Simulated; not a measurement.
# CH4BF: interaction energy of a dimer with the counterpoise correction from a Python script

How strongly do two molecules of CH4BF bind, and how much of that is basis error? The task is the interaction energy of a dimer with the counterpoise correction, for CH4BF. SMILES: BCF.

All numbers are computed with an electronic-structure code through its Python package. Level of theory: r2SCAN/def2-SVP.

### Step 1. The system

Bond lengths: B1–C2 1.532 Å, C2–F3 1.373 Å, B1–H4 1.126 Å, B1–H5 1.236 Å, C2–H6 1.121 Å, C2–H7 1.133 Å. Angles: B1–C2–F3 107.4°, B1–C2–H6 110.7°, B1–C2–H7 110.1°, F3–C2–H6 110.6°, F3–C2–H7 109.9°, H6–C2–H7 108.1°, C2–B1–H4 122.8°, C2–B1–H5 120.5°, H4–B1–H5 116.6°.

No structure file is read: the coordinates are typed or built in the script.

### Step 2. The code

ch4bf_dimer.py reads:

```python
"""Binding of a CH4BF dimer at a trial geometry."""

import dft as az

BASIS = "def2-SVP"
FUNCTIONAL = "r2scan"

FIRST = [
    ("B", (-0.7017, 0.0983, -0.5046)),
    ("C", (0.5424, -0.0447, 0.3784)),
    ("F", (0.5606, -1.331, 0.8568)),
    ("H", (-1.4265, -0.7449, -0.6792)),
    ("H", (-0.9664, 1.178, -1.046)),
    ("H", (0.5148, 0.6899, 1.2248)),
    ("H", (1.4765, 0.1544, -0.2305)),
]
SECOND = [
    ("B", (1.477, -1.2083, 4.6511)),
    ("C", (0.8668, 0.0251, 3.9772)),
    ("F", (1.8162, 0.5432, 3.1323)),
    ("H", (2.5248, -1.5623, 4.4423)),
    ("H", (0.8292, -1.8539, 5.4833)),
    ("H", (0.5633, 0.786, 4.7425)),
    ("H", (-0.055, -0.2694, 3.3886)),
]

def energy(atoms, ghosts=()):
    molecule = az.Crystal.molecule()
    for symbol, xyz in atoms:
        molecule = molecule.atom(symbol, xyz)
    calc = (
        molecule.calculation()
        .basis(gaussian=BASIS)
        .functional(FUNCTIONAL)
    )
    deck = calc.input()
    if ghosts:
        deck = deck.set(az.key.basis.gaussian.ghost_atoms, [{"symbol": s, "position_ang": list(xyz)} for s, xyz in ghosts])
    return az.Session.from_dict(deck).plan().execute().report["free_energy_ev"]

# ghost atoms carry the functions of the partner
both = energy(FIRST + SECOND)
alone = energy(FIRST) + energy(SECOND)
ghosted = energy(FIRST, SECOND) + energy(SECOND, FIRST)
print(f"dimer {both:.6f} eV")
print(f"interaction, uncorrected   {96.485332 * (both - alone):8.3f} kJ/mol")
print(f"interaction, counterpoise  {96.485332 * (both - ghosted):8.3f} kJ/mol")
print(f"basis-set superposition    {96.485332 * (alone - ghosted):8.3f} kJ/mol")
```

### Step 3. What the engine is handed

The engine receives this input (first run):

```yaml
crystal:
  periodic: [false, false, false]
  atoms:
    - { symbol: B, position_ang: [-0.7017, 0.0983, -0.5046] }
    - { symbol: C, position_ang: [0.5424, -0.0447, 0.3784] }
    - { symbol: F, position_ang: [0.5606, -1.331, 0.8568] }
    - { symbol: H, position_ang: [-1.4265, -0.7449, -0.6792] }
    - { symbol: H, position_ang: [-0.9664, 1.178, -1.046] }
    - { symbol: H, position_ang: [0.5148, 0.6899, 1.2248] }
    - { symbol: H, position_ang: [1.4765, 0.1544, -0.2305] }
    - { symbol: B, position_ang: [1.477, -1.2083, 4.6511] }
    - { symbol: C, position_ang: [0.8668, 0.0251, 3.9772] }
    - { symbol: F, position_ang: [1.8162, 0.5432, 3.1323] }
    - { symbol: H, position_ang: [2.5248, -1.5623, 4.4423] }
    - { symbol: H, position_ang: [0.8292, -1.8539, 5.4833] }
    - { symbol: H, position_ang: [0.5633, 0.786, 4.7425] }
    - { symbol: H, position_ang: [-0.055, -0.2694, 3.3886] }
basis:
  gaussian:
    orbitals: def2-SVP
hamiltonian:
  xc: r2scan
```

### Step 4. Launch

Started as:

```
python ch4bf_dimer.py
```

The log of the run:

```text
dimer -8976.430424 eV
interaction, uncorrected    -15.690 kJ/mol
interaction, counterpoise    -4.665 kJ/mol
basis-set superposition      11.025 kJ/mol
```

It took 20 s on 1 thread of Arm Neoverse V2, shared host; peak memory 0.23 GiB.

### Step 5. What changed from run to run

The engine's inputs for some of the other runs:

Run 2, against run 1:

```diff
@@ -11,7 +10,0 @@
-    - { symbol: B, position_ang: [1.477, -1.2083, 4.6511] }
-    - { symbol: C, position_ang: [0.8668, 0.0251, 3.9772] }
-    - { symbol: F, position_ang: [1.8162, 0.5432, 3.1323] }
-    - { symbol: H, position_ang: [2.5248, -1.5623, 4.4423] }
-    - { symbol: H, position_ang: [0.8292, -1.8539, 5.4833] }
-    - { symbol: H, position_ang: [0.5633, 0.786, 4.7425] }
-    - { symbol: H, position_ang: [-0.055, -0.2694, 3.3886] }
```

Run 3, against run 1:

```diff
@@ -4,7 +3,0 @@
-    - { symbol: B, position_ang: [-0.7017, 0.0983, -0.5046] }
-    - { symbol: C, position_ang: [0.5424, -0.0447, 0.3784] }
-    - { symbol: F, position_ang: [0.5606, -1.331, 0.8568] }
-    - { symbol: H, position_ang: [-1.4265, -0.7449, -0.6792] }
-    - { symbol: H, position_ang: [-0.9664, 1.178, -1.046] }
-    - { symbol: H, position_ang: [0.5148, 0.6899, 1.2248] }
-    - { symbol: H, position_ang: [1.4765, 0.1544, -0.2305] }
```

Run 5, against run 1:

```diff
@@ -4,7 +3,0 @@
-    - { symbol: B, position_ang: [-0.7017, 0.0983, -0.5046] }
-    - { symbol: C, position_ang: [0.5424, -0.0447, 0.3784] }
-    - { symbol: F, position_ang: [0.5606, -1.331, 0.8568] }
-    - { symbol: H, position_ang: [-1.4265, -0.7449, -0.6792] }
-    - { symbol: H, position_ang: [-0.9664, 1.178, -1.046] }
-    - { symbol: H, position_ang: [0.5148, 0.6899, 1.2248] }
-    - { symbol: H, position_ang: [1.4765, 0.1544, -0.2305] }
@@ -20,0 +14,8 @@
+    ghost_atoms:
+      - { symbol: B, position_ang: [-0.7017, 0.0983, -0.5046] }
+      - { symbol: C, position_ang: [0.5424, -0.0447, 0.3784] }
+      - { symbol: F, position_ang: [0.5606, -1.331, 0.8568] }
+      - { symbol: H, position_ang: [-1.4265, -0.7449, -0.6792] }
+      - { symbol: H, position_ang: [-0.9664, 1.178, -1.046] }
+      - { symbol: H, position_ang: [0.5148, 0.6899, 1.2248] }
+      - { symbol: H, position_ang: [1.4765, 0.1544, -0.2305] }
```

Lines on the test bed's own set-up are left out of the output.

### Step 6. What each run gave

The 5 runs, in the order started:

```csv
run,system,ghost atoms,energy (eV),SCF cycles,CPU time (s)
1,C2H8B2F2,not set,-8976.4304,17,6.9
2,CH4BF,not set,-4488.1339,15,1.9
3,CH4BF,not set,-4488.1339,15,1.9
4,CH4BF,a list of 7,-4488.1801,15,4.7
5,CH4BF,a list of 7,-4488.2020,16,4.7
```

Totals carry meaning only in balanced differences at one level of theory.

### Step 7. Summary of results

| quantity | value |
| --- | --- |
| interaction energy, uncorrected | -15.690 kJ/mol |
| interaction energy, counterpoise | -4.665 kJ/mol |
| runs compared | 5 |

The counterpoise correction takes away 70 % of the apparent binding. Uncorrected it is -15.690 kJ/mol, with the counterpoise correction -4.665 kJ/mol; the difference, 11.02 kJ/mol, is the superposition error. What to keep in mind:
- The dimer is a generated trial pose of unrelaxed monomers, not a minimum, so the figure is no binding energy, and the basis set is small.
- This level lacks the dispersion part of the attraction (electrostatics and induction are there), which can decide the sign where the interaction is weak.
